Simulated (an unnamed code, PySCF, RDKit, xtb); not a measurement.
# C3H9OPSi2: which of the isomers drawn lies lowest?, part 4 of 4

Which of a sample of isomers of C3H9OPSi2 is the most stable in the gas at 298.15 K, and what are its properties? The sample is small against all isomers, and the most stable one of this formula need not be in it.

xtb, the unnamed code and PySCF; isolated molecules. The steps go on from the part before.

## (13) Density, orbitals and dipole (PBE0/def2-SVPD)

The input, input.yaml:

```yaml
crystal:
  periodic: [false, false, false]
  atoms:
    - {symbol: C, position_ang: [-4.462962, -0.857825, 1.004755]}
    - {symbol: C, position_ang: [-3.326581, -0.672339, 0.606904]}
    - {symbol: C, position_ang: [-1.376370, -1.004796, -1.702886]}
    - {symbol: O, position_ang: [-1.279569, 1.233482, 0.104316]}
    - {symbol: P, position_ang: [-0.115515, -1.430306, 1.432428]}
    - {symbol: Si, position_ang: [-1.594324, -0.399220, 0.047223]}
    - {symbol: Si, position_ang: [-1.507580, 2.576128, 1.060078]}
    - {symbol: H, position_ang: [-5.466359, -1.020885, 1.354237]}
    - {symbol: H, position_ang: [-1.582018, -2.084866, -1.770137]}
    - {symbol: H, position_ang: [-0.345901, -0.822209, -2.045712]}
    - {symbol: H, position_ang: [-2.069074, -0.477542, -2.377724]}
    - {symbol: H, position_ang: [-0.834262, -2.666612, 1.407681]}
    - {symbol: H, position_ang: [-0.772899, -0.968473, 2.614429]}
    - {symbol: H, position_ang: [-0.672289, 3.678420, 0.512766]}
    - {symbol: H, position_ang: [-1.090149, 2.287076, 2.463894]}
    - {symbol: H, position_ang: [-2.940740, 2.984846, 1.054433]}
basis:
  gaussian: {orbitals: def2-SVPD}
hamiltonian: {xc: pbe0}
output: {forces: true, orbitals: {seedname: orbitals}}
```

Run with:

```sh
$ dft run input.yaml --threads 4 --pin off --max-ram 7830MiB --events-out events.jsonl --progress --plain --runs-dir runs
```

Output (excerpt; [...] marks lines left out):

```text
Warning: RAYON_NUM_THREADS=4 ignored (pool sized by the plan → 4); use --threads N
Functional definition: PBE0
  name "PBE0"
[...]
2003 factors; their error is unknown
[...]
mean field -30321.92127742 eV, -1114.3100540087 hartree, gradient 1.5e-5 eV, S^2 0.000000; 0 other end points of the search recorded, 0 dependent functions left out
[...]
reference -30321.92132617 eV, -1114.3100558003 hartree; 39, 39 occupied and 188, 188 virtual orbitals, 2003 factors
[...]
Atom 11 at    -0.834262    -2.666612     1.407681 Å, force     0.013254     0.015443     0.008406 eV/Å
Atom 12 at    -0.772899    -0.968473     2.614429 Å, force     0.010445    -0.021986     0.002039 eV/Å
Atom 13 at    -0.672289     3.678420     0.512766 Å, force     0.030074     0.004231    -0.039294 eV/Å
Atom 14 at    -1.090149     2.287076     2.463894 Å, force     0.009053    -0.019480     0.018912 eV/Å
Atom 15 at    -2.940740     2.984846     1.054433 Å, force    -0.030904    -0.012403    -0.015262 eV/Å
Dipole moment:    -0.270659    -0.099394    -0.033331 e Å
```

Wall time 7.5 s (4 threads of Arm Neoverse V1, shared host); peak memory 0.89 GiB.

## (14) Electronic excitations (TD-PBE0/def2-SVPD)

An in-house driver calls PySCF's response routines at TD-PBE0/def2-SVPD; it has no typed input.

Output:

```text
coarse grid: 14800 points
cycle   1  E = -1114.0420290898  dE =  3.989e-01  |g| = 7.752e-01  |ddm| = 7.893e+00
cycle   2  E = -1113.8221938499  dE =  2.198e-01  |g| = 1.292e+00  |ddm| = 3.154e+00
cycle   3  E = -1114.1600776382  dE = -3.379e-01  |g| = 1.733e-01  |ddm| = 1.881e+00
cycle   4  E = -1114.1668064335  dE = -6.729e-03  |g| = 6.219e-02  |ddm| = 3.451e-01
cycle   5  E = -1114.1672780916  dE = -4.717e-04  |g| = 4.726e-02  |ddm| = 1.427e-01
cycle   6  E = -1114.1678463503  dE = -5.683e-04  |g| = 4.106e-03  |ddm| = 5.741e-02
cycle   7  E = -1114.1678510780  dE = -4.728e-06  |g| = 1.140e-03  |ddm| = 1.023e-02
final grid: 128960 points
cycle   8  E = -1114.3101582299  dE = -1.636e-05  |g| = 8.620e-03  |ddm| = 1.041e-01
cycle   9  E = -1114.3101396805  dE =  1.855e-05  |g| = 1.283e-02  |ddm| = 2.898e-02
cycle  10  E = -1114.3101752037  dE = -3.552e-05  |g| = 1.477e-03  |ddm| = 1.686e-02
cycle  11  E = -1114.3101757107  dE = -5.071e-07  |g| = 1.498e-04  |ddm| = 2.327e-03
cycle  12  E = -1114.3101757115  dE = -7.560e-10  |g| = 1.465e-04  |ddm| = 4.550e-04
cycle  13  E = -1114.3101757168  dE = -5.339e-09  |g| = 3.485e-05  |ddm| = 2.087e-04
cycle  14  E = -1114.3101757172  dE = -3.274e-10  |g| = 7.696e-06  |ddm| = 6.705e-05
converged SCF energy = -1114.3101757172

Static polarisability (au): isotropic 116.764, principal 108.402 112.830 129.061

Singlet excitations
state   eV       nm        f      main configurations
  1   5.5515    223.3   0.00540   H->L 0.74, H->L+1 0.11
  2   6.0089    206.3   0.07257   H->L+1 0.55, H-1->L 0.18
  3   6.1248    202.4   0.00415   H-1->L+1 0.33, H-1->L 0.20, H-2->L+1 0.12
  4   6.3412    195.5   0.00598   H->L+3 0.24, H-3->L 0.20, H-1->L+1 0.19
  5   6.4463    192.3   0.00913   H->L+2 0.55, H->L+3 0.35
  6   6.6498    186.4   0.00300   H-3->L 0.27, H->L+3 0.24, H-3->L+1 0.11
  7   6.6983    185.1   0.23465   H->L+1 0.24, H-3->L+1 0.15, H-2->L+1 0.15
  8   6.8230    181.7   0.00064   H-2->L 0.54, H-1->L 0.21, H-3->L 0.17

Triplet excitations (Tamm-Dancoff, eV): 4.7056 5.0881 5.1662
```

The roots found:

| excited state | energy (eV) | strength |
| --- | --- | --- |
| 1 | 5.551 | 0.0054 |
| 2 | 6.009 | 0.0726 |
| 3 | 6.125 | 0.0042 |
| 4 | 6.341 | 0.0060 |
| 5 | 6.446 | 0.0091 |
| 6 | 6.650 | 0.0030 |
| 7 | 6.698 | 0.2346 |
| 8 | 6.823 | 0.0006 |

## (15) NMR shieldings (GIAO PBE0/pcSseg-1)

An in-house driver calls PySCF's response routines at GIAO PBE0/pcSseg-1; it has no typed input.

Output:

```text
coarse grid: 14800 points
cycle   1  E = -1114.4868932827  dE =  4.427e-01  |g| = 8.246e-01  |ddm| = 3.681e+00
cycle   2  E = -1114.2716527691  dE =  2.152e-01  |g| = 1.330e+00  |ddm| = 1.781e+00
cycle   3  E = -1114.6119812890  dE = -3.403e-01  |g| = 1.841e-01  |ddm| = 1.293e+00
cycle   4  E = -1114.6191514487  dE = -7.170e-03  |g| = 5.978e-02  |ddm| = 2.013e-01
cycle   5  E = -1114.6194799280  dE = -3.285e-04  |g| = 4.859e-02  |ddm| = 6.993e-02
cycle   6  E = -1114.6200665733  dE = -5.866e-04  |g| = 4.450e-03  |ddm| = 3.333e-02
cycle   7  E = -1114.6200712429  dE = -4.670e-06  |g| = 1.636e-03  |ddm| = 6.347e-03
final grid: 128960 points
cycle   8  E = -1114.6717612147  dE = -1.473e-05  |g| = 9.658e-03  |ddm| = 3.002e-02
cycle   9  E = -1114.6717401302  dE =  2.108e-05  |g| = 1.425e-02  |ddm| = 1.925e-02
cycle  10  E = -1114.6717805271  dE = -4.040e-05  |g| = 1.594e-03  |ddm| = 1.154e-02
cycle  11  E = -1114.6717810615  dE = -5.345e-07  |g| = 2.124e-04  |ddm| = 1.486e-03
cycle  12  E = -1114.6717810642  dE = -2.724e-09  |g| = 1.832e-04  |ddm| = 2.660e-04
cycle  13  E = -1114.6717810726  dE = -8.325e-09  |g| = 3.467e-05  |ddm| = 1.469e-04
cycle  14  E = -1114.6717810729  dE = -2.922e-10  |g| = 8.423e-06  |ddm| = 3.816e-05
converged SCF energy = -1114.6717810729

GIAO shielding tensors (ppm)
atom      isotropic    diamagn.    paramagn.     s11        s22        s33       span
  0 C       79.421     260.746    -181.325      2.787      7.245    228.231    225.444
  1 C       93.837     261.007    -167.170     -8.923     -3.542    293.974    302.897
  2 C      179.601     255.571     -75.969    168.383    179.963    190.458     22.076
  3 O      297.190     400.235    -103.045    239.162    317.518    334.890     95.728
  4 P      569.991     968.187    -398.195    527.085    578.526    604.362     77.277
  5 Si     354.219     879.981    -525.762    291.598    384.177    386.883     95.285
  6 Si     389.958     878.067    -488.109    346.189    356.974    466.711    120.522
  7 H       28.603      31.668      -3.065     23.966     24.079     37.764     13.799
  8 H       31.127      29.022       2.104     27.311     28.685     37.384     10.072
  9 H       30.653      32.625      -1.972     26.606     28.384     36.968     10.362
 10 H       30.535      28.407       2.128     26.364     28.078     37.163     10.798
 11 H       29.721      29.032       0.688     25.464     26.967     36.731     11.267
 12 H       29.197      29.739      -0.542     24.939     27.118     35.534     10.595
 13 H       26.407      28.342      -1.935     22.947     24.402     31.871      8.924
 14 H       26.363      28.861      -2.498     22.644     25.501     30.943      8.299
 15 H       26.231      27.118      -0.887     22.738     24.920     31.034      8.296
```

Isotropic shieldings, averaged over atoms that the bond graph makes equivalent (absolute, not shifts):

| atoms | shielding (ppm) |
| --- | --- |
| C1 | 79.4 |
| C2 | 93.8 |
| C3 | 179.6 |
| O4 | 297.2 |
| P5 | 570.0 |
| Si6 | 354.2 |
| Si7 | 390.0 |
| H8 | 28.60 |
| H9, H10, H11 | 30.77 |
| H12, H13 | 29.46 |
| H14, H15, H16 | 26.33 |

## (16) The cation at the same geometry (PBE0/def2-SVPD)

Edit input.yaml of step 13 so:

```diff
@@ -21,3 +21,4 @@
   gaussian: {orbitals: def2-SVPD}
-hamiltonian: {xc: pbe0}
-output: {forces: true, orbitals: {seedname: orbitals}}
+total_charge: 1
+magnetization: {spin_polarized: true, initial_magnetization: 1}
+hamiltonian: {xc: {name: PBE0}}
```

Run with:

```sh
$ dft run input.yaml --threads 4 --pin off --max-ram 7830MiB --events-out events.jsonl --progress --plain --runs-dir runs
```

Output (excerpt; [...] marks lines left out):

```text
Warning: RAYON_NUM_THREADS=4 ignored (pool sized by the plan → 4); use --threads N
[... 2 set-up lines as earlier in the session ...]
[...]
2003 factors; their error is unknown
[...]
mean field -30312.81826738 eV, -1113.9755245601 hartree, gradient 2.7e-5 eV, S^2 0.761955; 4 other end points of the search recorded, 0 dependent functions left out
reference -30312.81831421 eV, -1113.9755262810 hartree; 39, 38 occupied and 188, 189 virtual orbitals, 2003 factors
Total energy: -30312.81831421 eV, -1113.9755262810 hartree
```

It took 19 s on 4 threads of Arm Neoverse V1, shared host; peak memory 1.2 GiB.

Difference from the parent: 9.10 eV.

## (17) The anion at the same geometry (PBE0/def2-SVPD)

Edit input.yaml of step 16 so:

```diff
@@ -20,5 +20,11 @@
 basis:
-  gaussian: {orbitals: def2-SVPD}
-total_charge: 1
-magnetization: {spin_polarized: true, initial_magnetization: 1}
-hamiltonian: {xc: {name: PBE0}}
+  gaussian:
+    orbitals: def2-SVPD
+total_charge: -1
+magnetization:
+  spin_polarized: true
+  initial_magnetization: 1
+hamiltonian:
+  xc: {name: PBE0}
+scf:
+  lower_state_search: off
```

Run with:

```sh
$ dft run input.yaml --threads 4 --pin off --max-ram 7830MiB --events-out events.jsonl --progress --plain --runs-dir runs
```

Output (excerpt; [...] marks lines left out):

```text
Warning: RAYON_NUM_THREADS=4 ignored (pool sized by the plan → 4); use --threads N
[... 2 set-up lines as earlier in the session ...]
[...]
2003 factors; their error is unknown
[...]
mean field -30321.03043529 eV, -1114.2773161644 hartree, gradient 4.6e-6 eV, S^2 0.753422; 0 other end points of the search recorded, 0 dependent functions left out
reference -30321.03049622 eV, -1114.2773184035 hartree; 40, 39 occupied and 187, 188 virtual orbitals, 2003 factors
Total energy: -30321.03049622 eV, -1114.2773184035 hartree
Checks for a lower state left out: stability, starts, cluster_reference, orbital_swaps, neighbouring_geometries, increment
```

Wall time 11 s (4 threads of Arm Neoverse V1, shared host); peak memory 0.98 GiB.

Parent less the species with the added electron: -0.89 eV. The extra electron isn't bound at this geometry, so the number measures the basis, not the molecule.

## (18) The triplet at the same geometry (PBE0/def2-SVPD)

Edit input.yaml of step 17 so:

```diff
@@ -22,9 +22,6 @@
     orbitals: def2-SVPD
-total_charge: -1
 magnetization:
   spin_polarized: true
-  initial_magnetization: 1
+  initial_magnetization: 2
 hamiltonian:
-  xc: {name: PBE0}
-scf:
-  lower_state_search: off
+  xc: pbe0
```

Run with:

```sh
$ dft run input.yaml --threads 4 --pin off --max-ram 7830MiB --events-out events.jsonl --progress --plain --runs-dir runs
```

Output (excerpt; [...] marks lines left out):

```text
Warning: RAYON_NUM_THREADS=4 ignored (pool sized by the plan → 4); use --threads N
[... 2 set-up lines as earlier in the session ...]
[...]
2003 factors; their error is unknown
[...]
mean field -30317.02184363 eV, -1114.1300031378 hartree, gradient 5.5e-6 eV, S^2 2.008402; 4 other end points of the search recorded, 0 dependent functions left out
reference -30317.02189489 eV, -1114.1300050219 hartree; 40, 38 occupied and 187, 189 virtual orbitals, 2003 factors
Total energy: -30317.02189489 eV, -1114.1300050219 hartree
```

Run time: 36 s. Hardware: 4 threads of Arm Neoverse V1, shared host; peak memory 1.7 GiB.

It lies 4.90 eV above the singlet.

## (19) Summary of results

The summary covers parts 1 to 4.

| quantity | value |
| --- | --- |
| lowest structure found | C#C[Si@](C)(P)O[SiH3], singlet |
| next finalist | CC#C[Si@H](P)O[SiH3], singlet, 4.8 kcal/mol higher in G |
| share at equilibrium, among the finalists | 100.0 % |
| funnel | 34 starts, 31 minima at GFN2-xTB, 8 screening runs, 3 relaxed, 3 ranked |
| dipole moment (PBE0/def2-SVPD) | 1.39 D |
| HOMO energy (PBE0/def2-SVPD) | -7.32 eV |
| LUMO energy (PBE0/def2-SVPD) | -0.51 eV |
| HOMO–LUMO gap (PBE0/def2-SVPD) | 6.81 eV |
| lowest excitation (TD-PBE0/def2-SVPD) | 5.55 eV (f = 0.005) |
| strongest of the states computed, same level | 6.70 eV (f = 0.235) |
| lowest triplet excitation, same level, Tamm-Dancoff | 4.71 eV |
| vertical ionisation energy | 9.10 eV |
| vertical electron affinity | -0.89 eV (unbound: the value depends on the basis) |
| vertical triplet less singlet | +4.90 eV |

What this shows: `C#C[Si@](C)(P)O[SiH3]` comes out lowest. Among the finalists first place is clear (4.8 kcal/mol); structures outside the list aren't covered. HF/STO-3G, r2SCAN-D4/def2-SVP, B3LYP-D3(BJ)/def2-SVP, HF/def2-SVP and MP2/def2-SVP already put its bonding pattern lowest among the structures in one piece; GFN2-xTB favours the singlet CC#C[SiH2]O[SiH2]P. 4 minima inside the window were never screened. Lowest found is not proven lowest: the search is finite, and each finalist counts with one conformer. Only 10 drawn patterns were tried, so whole families of isomers are missing, and the result ranks this sample alone. The lowest isomer need not be the one that is made and kept in a bottle, which depends on barriers.
